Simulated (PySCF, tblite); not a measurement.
**C4H10AsBO2: geometry, infrared bands and NMR shifts**

What infrared bands and NMR shifts should C4H10AsBO2 (`C=C[C@H](OC)B(O)[AsH2]`) show?

The runs use tblite 0.8.0 and PySCF 2.14.0, with density-fitted response routines of our own; the level of theory stands in each step. All values are computed, except where a source is named. Atoms are numbered from 0 throughout.

## 1. The molecule as given

18 atoms, charge 0, multiplicity 1; geometry from: force field or distance geometry start.

Bonds of the start (Å): C0–C1 1.32, C1–C2 1.51, C2–O3 1.40, O3–C4 1.43, C2–B5 1.60, B5–O6 1.47, B5–As7 2.03, C0–H8 1.09, C0–H9 1.09, C1–H10 1.09, C2–H11 1.13, C4–H12 1.11, C4–H13 1.11, C4–H14 1.12, O6–H15 0.99, As7–H16 1.56, As7–H17 1.56.

## 2. Geometry optimisation with GFN2-xTB

What the job is given:

```
{"job": {"kind": "relax", "xc": "GFN2-xTB", "basis": "xTB"}, "charge": 0, "multiplicity": 1}
C     -0.965100     2.065900     0.480900
C      0.096800     1.288400     0.596300
C      0.060400    -0.192700     0.285800
O      1.186600    -0.836400     0.807000
C      0.945800    -1.240500     2.156900
B      0.067700    -0.384900    -1.303900
O      1.223400     0.069100    -2.086000
As    -1.500300    -1.262100    -2.240800
H     -1.916000     1.663500     0.136400
H     -0.911600     3.122600     0.731300
H      1.029300     1.717600     0.957900
H     -0.908400    -0.631900     0.658100
H      0.166100    -2.033300     2.201700
H      1.888100    -1.660300     2.565700
H      0.648100    -0.365900     2.787200
H      1.001200     0.999200    -2.323700
H     -0.559400    -2.168400    -3.096900
H     -1.561600    -0.143500    -3.325600
```

The run is started by

```console
$ OMP_NUM_THREADS=1 python probes_run.py task.json out
```

This one command runs all jobs of the session in turn.

What it wrote:

```text
step      E/eV     max force
  0    -689.28964    2.795
  1    -689.53859    1.511
  2    -689.61323    1.313
  3    -689.64023    0.664
  4    -689.67124    0.546
  5    -689.70422    0.597
  6    -689.72954    0.639
  7    -689.76868    0.970
  8    -689.81663    1.406
  9    -689.90030    1.941
 10    -690.00354    1.356
 11    -689.99575    2.231
 12    -690.16084    1.033
 13    -690.19999    0.542
 14    -690.24639    0.671
 15    -690.26989    0.588
 16    -690.29949    0.458
 17    -690.31421    0.287
 18    -690.32885    0.287
 19    -690.33970    0.303
 20    -690.34924    0.302
 21    -690.35873    0.345
 22    -690.36895    0.337
 23    -690.38168    0.257
 24    -690.39070    0.236
 25    -690.39820    0.195
 26    -690.40251    0.166
 27    -690.40465    0.124
 28    -690.40607    0.090
 29    -690.40762    0.101
 30    -690.40940    0.113
 31    -690.41152    0.102
 32    -690.41357    0.106
 33    -690.41534    0.096
 34    -690.41702    0.105
 35    -690.41899    0.093
 36    -690.42134    0.112
 37    -690.42376    0.111
 38    -690.42601    0.132
 39    -690.42845    0.138
 40    -690.43124    0.158
 41    -690.43380    0.120
 42    -690.43558    0.086
 43    -690.43688    0.124
 44    -690.43822    0.108
 45    -690.43977    0.105
 46    -690.44130    0.092
 47    -690.44265    0.096
 48    -690.44391    0.078
 49    -690.44518    0.102
 50    -690.44620    0.076
 51    -690.44699    0.064
 52    -690.44765    0.056
 53    -690.44831    0.077
 54    -690.44901    0.078
 55    -690.44970    0.058
 56    -690.45036    0.057
 57    -690.45108    0.072
 58    -690.45194    0.087
 59    -690.45303    0.087
 60    -690.45434    0.098
 61    -690.45568    0.100
 62    -690.45696    0.087
 63    -690.45831    0.082
 64    -690.45978    0.084
 65    -690.46150    0.156
 66    -690.46319    0.119
 67    -690.46586    0.149
 68    -690.47149    0.227
 69    -690.47910    0.278
 70    -690.49046    0.351
 71    -690.50120    0.470
 72    -690.49330    0.768
 73    -690.52465    0.268
 74    -690.53261    0.174
 75    -690.54540    0.399
 76    -690.55329    0.197
 77    -690.56151    0.157
 78    -690.56841    0.236
 79    -690.57383    0.321
 80    -690.58135    0.315
 81    -690.58965    0.232
 82    -690.59612    0.214
 83    -690.60142    0.210
 84    -690.60876    0.237
 85    -690.61282    0.198
 86    -690.61991    0.185
 87    -690.62516    0.122
 88    -690.62777    0.226
 89    -690.62878    0.219
 90    -690.63301    0.144
 91    -690.63591    0.146
 92    -690.63910    0.130
 93    -690.64135    0.118
 94    -690.64381    0.116
 95    -690.64631    0.110
 96    -690.64560    0.237
 97    -690.65020    0.105
 98    -690.65191    0.095
 99    -690.65568    0.123
100    -690.65719    0.078
101    -690.65884    0.077
102    -690.66409    0.090
103    -690.66538    0.091
104    -690.66663    0.087
105    -690.66840    0.088
106    -690.66947    0.090
107    -690.67087    0.096
108    -690.67249    0.120
109    -690.67476    0.120
110    -690.67702    0.125
111    -690.67934    0.111
112    -690.68175    0.116
113    -690.68373    0.094
114    -690.68514    0.112
115    -690.68610    0.083
116    -690.68708    0.072
117    -690.68799    0.086
118    -690.68866    0.084
119    -690.69001    0.088
120    -690.69152    0.089
121    -690.69325    0.115
122    -690.69509    0.144
123    -690.69678    0.138
124    -690.69889    0.107
125    -690.70059    0.089
126    -690.70203    0.073
127    -690.70338    0.071
128    -690.70444    0.074
129    -690.70541    0.087
130    -690.70630    0.076
131    -690.70711    0.065
132    -690.70775    0.067
133    -690.70822    0.054
134    -690.70853    0.036
135    -690.70871    0.034
136    -690.70886    0.032
137    -690.70900    0.029
138    -690.70923    0.030
139    -690.70938    0.033
140    -690.70960    0.030
141    -690.70976    0.024
142    -690.70990    0.021
143    -690.71000    0.020
144    -690.71011    0.020
145    -690.71024    0.028
146    -690.71042    0.031
147    -690.71064    0.028
148    -690.71085    0.028
149    -690.71105    0.032
150    -690.71127    0.037
151    -690.71153    0.045
152    -690.71183    0.039
153    -690.71210    0.027
154    -690.71231    0.025
155    -690.71248    0.025
156    -690.71262    0.023
157    -690.71270    0.014
158    -690.71274    0.010
159    -690.71276    0.009
```

Along the way: (not every step is listed)

| step | energy from step 0 (eV) | largest force (eV/Å) |
| --- | --- | --- |
| 0 | 0.0000 | 2.7953 |
| 1 | -0.2490 | 1.5110 |
| 2 | -0.3236 | 1.3133 |
| 3 | -0.3506 | 0.6637 |
| 4 | -0.3816 | 0.5460 |
| 5 | -0.4146 | 0.5971 |
| 6 | -0.4399 | 0.6393 |
| 7 | -0.4790 | 0.9696 |
| 8 | -0.5270 | 1.4057 |
| 22 | -1.0793 | 0.3368 |
| 36 | -1.1317 | 0.1125 |
| 50 | -1.1566 | 0.0760 |
| 64 | -1.1701 | 0.0838 |
| 78 | -1.2788 | 0.2359 |
| 92 | -1.3495 | 0.1299 |
| 106 | -1.3798 | 0.0899 |
| 120 | -1.4019 | 0.0895 |
| 134 | -1.4189 | 0.0363 |
| 148 | -1.4212 | 0.0277 |
| 154 | -1.4227 | 0.0253 |
| 155 | -1.4228 | 0.0247 |
| 156 | -1.4230 | 0.0227 |
| 157 | -1.4231 | 0.0139 |
| 158 | -1.4231 | 0.0104 |
| 159 | -1.4231 | 0.0094 |

Distances of close pairs at the start and the end, largest changes first:

| bond | before (Å) | after (Å) | change (Å) |
| --- | --- | --- | --- |
| B5–O6 | 1.467 | 1.326 | -0.142 |
| As7–H17 | 1.559 | 1.498 | -0.061 |
| As7–H16 | 1.562 | 1.506 | -0.056 |
| C2–O3 | 1.398 | 1.430 | +0.032 |
| O3–C4 | 1.430 | 1.404 | -0.026 |
| C2–H11 | 1.127 | 1.104 | -0.023 |
| C4–H14 | 1.118 | 1.096 | -0.022 |
| O6–H15 | 0.985 | 0.963 | -0.022 |

The final coordinates are the input of the step that follows.

## 3. Harmonic vibrations with GFN2-xTB

What the job is given:

```
{"job": {"kind": "ir", "xc": "GFN2-xTB", "basis": "xTB"}, "charge": 0, "multiplicity": 1}
C     -1.452248     1.696784     0.526512
C     -0.234405     1.182425     0.512881
C      0.090041    -0.227628     0.112277
O      1.315589    -0.688472     0.687883
C      1.235263    -0.927106     2.068667
B      0.255683    -0.259168    -1.498546
O      1.446647    -0.522669    -2.017938
As    -1.253884     0.242040    -2.749241
H     -2.322079     1.097341     0.301792
H     -1.629450     2.729967     0.771464
H      0.630614     1.793743     0.737596
H     -0.732487    -0.892347     0.428993
H      0.490597    -1.702892     2.289671
H      2.218981    -1.270638     2.385735
H      0.969183    -0.019318     2.622314
H      2.145259    -0.714261    -1.383127
H     -2.253407    -0.665401    -2.082541
H     -0.928657    -0.846081    -3.726049
```

What it wrote:

```text
mode    cm-1     km/mol
  1      37.1      0.92
  2      65.5      0.81
  3      93.0      2.64
  4     110.8      0.43
  5     113.2      1.07
  6     171.1      0.71
  7     179.8      1.29
  8     211.3      1.75
  9     257.5      6.68
 10     302.9     12.52
 11     335.2      5.23
 12     412.6      0.47
 13     501.0      3.51
 14     577.0     22.16
 15     645.0      1.74
 16     676.7     26.24
 17     716.4     67.64
 18     741.1    158.12
 19     846.2     46.65
 20     876.9     23.65
 21     928.7      1.33
 22     997.8      5.71
 23    1011.5     55.44
 24    1015.0    147.81
 25    1065.7    235.55
 26    1089.5     61.52
 27    1091.5     97.97
 28    1138.4      4.55
 29    1151.6     34.31
 30    1188.7      3.11
 31    1258.3     16.45
 32    1291.8      7.01
 33    1308.6    220.66
 34    1404.3      1.58
 35    1409.1      1.01
 36    1470.9      4.42
 37    1493.3      2.95
 38    1693.2     15.98
 39    1884.5    723.56
 40    1937.7    682.27
 41    2808.1     63.59
 42    2896.8     56.09
 43    2927.3     46.03
 44    3016.7     31.88
 45    3052.4     19.07
 46    3071.8     39.90
 47    3120.3     37.48
 48    3497.2     25.30
```

The strongest bands and the atoms that carry them (share of the mass-weighted mode):

| cm⁻¹ | km/mol | atoms |
| --- | --- | --- |
| 716 | 67.6 | H17 34 %, B5 20 %, H15 18 %, H16 11 % |
| 741 | 158.1 | H15 63 %, B5 11 % |
| 1015 | 147.8 | H16 35 %, H17 33 %, H10 16 %, H8 11 % |
| 1066 | 235.6 | H15 47 %, B5 22 % |
| 1092 | 98.0 | C2 28 %, O3 22 %, C4 16 %, H10 10 % |
| 1309 | 220.7 | B5 63 %, O6 29 % |
| 1884 | 723.6 | H16 99 % |
| 1938 | 682.3 | H17 99 % |

## 4. NMR shieldings: PBE0/pcSseg-1

Same as in step 3 but for these lines:

```diff
@@ -1,2 +1,2 @@
-{"job": {"kind": "ir", "xc": "GFN2-xTB", "basis": "xTB"}, "charge": 0, "multiplicity": 1}
+{"job": {"kind": "nmr", "xc": "PBE0", "basis": "pcSseg-1"}, "charge": 0, "multiplicity": 1}
 C     -1.452248     1.696784     0.526512
```

Level: GIAO PBE0/pcSseg-1 NMR shielding, non-relativistic, gas phase.

What it wrote:

```text
coarse grid: 68312 points
cycle   1  E = -2568.5664838034  dE =  1.219e-01  |g| = 1.023e+00  |ddm| = 3.802e+00
cycle   2  E = -2568.4262028056  dE =  1.403e-01  |g| = 1.267e+00  |ddm| = 1.518e+00
cycle   3  E = -2568.6843550109  dE = -2.582e-01  |g| = 2.459e-01  |ddm| = 1.116e+00
cycle   4  E = -2568.6948309642  dE = -1.048e-02  |g| = 5.341e-02  |ddm| = 1.950e-01
cycle   5  E = -2568.6953047688  dE = -4.738e-04  |g| = 1.355e-02  |ddm| = 5.556e-02
cycle   6  E = -2568.6953440250  dE = -3.926e-05  |g| = 5.696e-03  |ddm| = 1.868e-02
cycle   7  E = -2568.6953513495  dE = -7.325e-06  |g| = 1.078e-03  |ddm| = 5.217e-03
final grid: 145256 points
cycle   8  E = -2568.6954291816  dE =  2.405e-07  |g| = 1.587e-03  |ddm| = 2.891e-03
cycle   9  E = -2568.6954280753  dE =  1.106e-06  |g| = 2.624e-03  |ddm| = 3.366e-03
cycle  10  E = -2568.6954298189  dE = -1.744e-06  |g| = 2.042e-04  |ddm| = 2.142e-03
cycle  11  E = -2568.6954298303  dE = -1.138e-08  |g| = 2.903e-05  |ddm| = 2.366e-04
cycle  12  E = -2568.6954298304  dE = -1.087e-10  |g| = 8.851e-06  |ddm| = 2.716e-05
converged SCF energy = -2568.6954298304

GIAO shielding tensors (ppm)
atom      isotropic    diamagn.    paramagn.     s11        s22        s33       span
  0 C       63.884     256.088    -192.204    -52.793     75.673    168.773    221.566
  1 C       37.728     258.533    -220.805    -77.907     50.033    141.058    218.964
  2 C       99.038     254.384    -155.346     75.817     88.713    132.585     56.768
  3 O      312.312     400.074     -87.762    270.713    311.860    354.363     83.650
  4 C      126.849     244.730    -117.880     93.123    105.240    182.186     89.063
  5 B       43.291     191.420    -148.129     -3.968     41.831     92.010     95.978
  6 O      137.394     383.641    -246.247    -14.588     98.119    328.652    343.240
  7 As    1908.771    2878.155    -969.384   1761.415   1939.712   2025.185    263.770
  8 H       26.086      33.053      -6.967     21.744     26.126     30.387      8.643
  9 H       26.206      29.664      -3.458     23.060     25.665     29.894      6.834
 10 H       25.661      33.345      -7.684     23.190     25.616     28.177      4.987
 11 H       27.760      35.305      -7.545     24.741     27.077     31.461      6.720
 12 H       28.561      29.843      -1.281     24.897     25.968     34.819      9.922
 13 H       27.915      28.666      -0.752     23.687     25.475     34.581     10.894
 14 H       28.080      30.067      -1.987     23.841     26.447     33.951     10.110
 15 H       24.109      32.479      -8.370     17.501     24.332     30.495     12.995
 16 H       29.612      30.574      -0.963     22.190     26.058     40.587     18.396
 17 H       29.566      29.008       0.558     22.203     24.407     42.088     19.884
```

It took 42 s on 1 thread of Intel Xeon Platinum 8488C, shared host; peak memory 1 GiB.

Shifts follow as δ = σ(reference) − σ, with reference shieldings (ppm) from runs at the same level and on the same kind of geometry: 1H TMS 31.72, 13C TMS 186.9, 17O H2O 336.1, 11B BF3·OEt2 100.1, 75As AsH3 1989. The references are single molecules in the gas phase, so shifts against H2O, NH3, PH3, H3PO4 or CFCl3 are not on the usual liquid scales and can be off by tens of ppm. Shifts against hydride references such as AlH4− lie on their own scale. Atoms listed in one row are averaged.

| atoms | environment | σ (ppm) | δ (ppm) |
| --- | --- | --- | --- |
| C1 | alkene CH | 37.7 | 149.2 |
| C0 | terminal =CH2 carbon | 63.9 | 123.0 |
| C2 | allylic sp3 CH bonded to B and O | 99.0 | 87.9 |
| C4 | methyl carbon bonded to O | 126.8 | 60.1 |
| H15 | hydrogen on an oxygen bonded to B | 24.11 | 7.61 |
| H10 | hydrogen on an alkene CH | 25.66 | 6.06 |
| H8 | hydrogen on a terminal =CH2 carbon | 26.09 | 5.63 |
| H9 | hydrogen on a terminal =CH2 carbon | 26.21 | 5.51 |
| H11 | hydrogen on an allylic sp3 CH bonded to B and O | 27.76 | 3.96 |
| H12, H13, H14 | hydrogen on a methyl carbon bonded to O | 28.19 | 3.53 |
| H16, H17 | hydrogen on an arsenic bonded to B | 29.59 | 2.13 |
| O6 | oxygen bonded to B, H | 137.4 | 198.7 |
| O3 | ether oxygen | 312.3 | 23.8 |
| B5 | boron bonded to C, As, O | 43.3 | 56.8 |
| As7 | arsenic bonded to B, 2 H | 1909 | 80 |

Charges from the same density, by scheme (e):

| atoms | Mulliken | IAO | Hirshfeld | ESP fit |
| --- | --- | --- | --- | --- |
| C0 | -0.13 | -0.32 | -0.10 | -0.70 |
| C1 | -0.25 | -0.14 | -0.05 | 0.15 |
| C2 | -0.08 | -0.07 | -0.03 | -0.06 |
| O3 | -0.56 | -0.40 | -0.14 | -0.31 |
| C4 | -0.01 | -0.20 | -0.04 | -0.17 |
| B5 | 0.49 | 0.23 | 0.15 | 0.35 |
| O6 | -0.35 | -0.49 | -0.23 | -0.50 |
| As7 | -0.26 | 0.08 | 0.03 | -0.22 |

Mayer bond orders: C0–C1 1.95, C1–C2 1.01, C2–O3 0.84, O3–C4 0.93, C2–B5 0.87, B5–O6 1.39, B5–As7 0.97.

## 5. Summary of results

| quantity | value |
| --- | --- |
| strongest single infrared mode (GFN2-xTB) | 1884 cm⁻¹, 724 km/mol |
| zero-point energy (GFN2-xTB) | 83.0 kcal/mol |
| 13C shifts against TMS (PBE0/pcSseg-1) | 149.2, 123.0, 87.9, 60.1 ppm |
| 1H shifts against TMS (PBE0/pcSseg-1, means over atoms taken as alike) | 7.61, 6.06, 5.63, 5.51, 3.96, 3.53, 2.13 ppm |
| 17O shifts against H2O (PBE0/pcSseg-1) | 198.7, 23.8 ppm |
| 11B shifts against BF3·OEt2 (PBE0/pcSseg-1) | 56.8 ppm |
| 75As shifts against AsH3 (PBE0/pcSseg-1) | 80 ppm |

Over 159 steps the energy fell by 1.423 eV; of the close pairs, B5–O6 changed most, 1.467 to 1.326 Å. No mode is imaginary among the 48: a minimum at this level. The strongest single mode, at 1884 cm⁻¹, moves mainly H16. GFN2-xTB is a fitted tight-binding method: band positions and strengths are rough. Its intensities can rank the bands wrongly. The most deshielded carbon is C1 (alkene CH), at 149.2 ppm: the olefinic region. At PBE0/pcSseg-1: The largest span, 343 ppm, is at O6, where the paramagnetic term is -246 ppm. Spin-orbit coupling is left out, which matters for shieldings and couplings at and beside the heavy atoms.
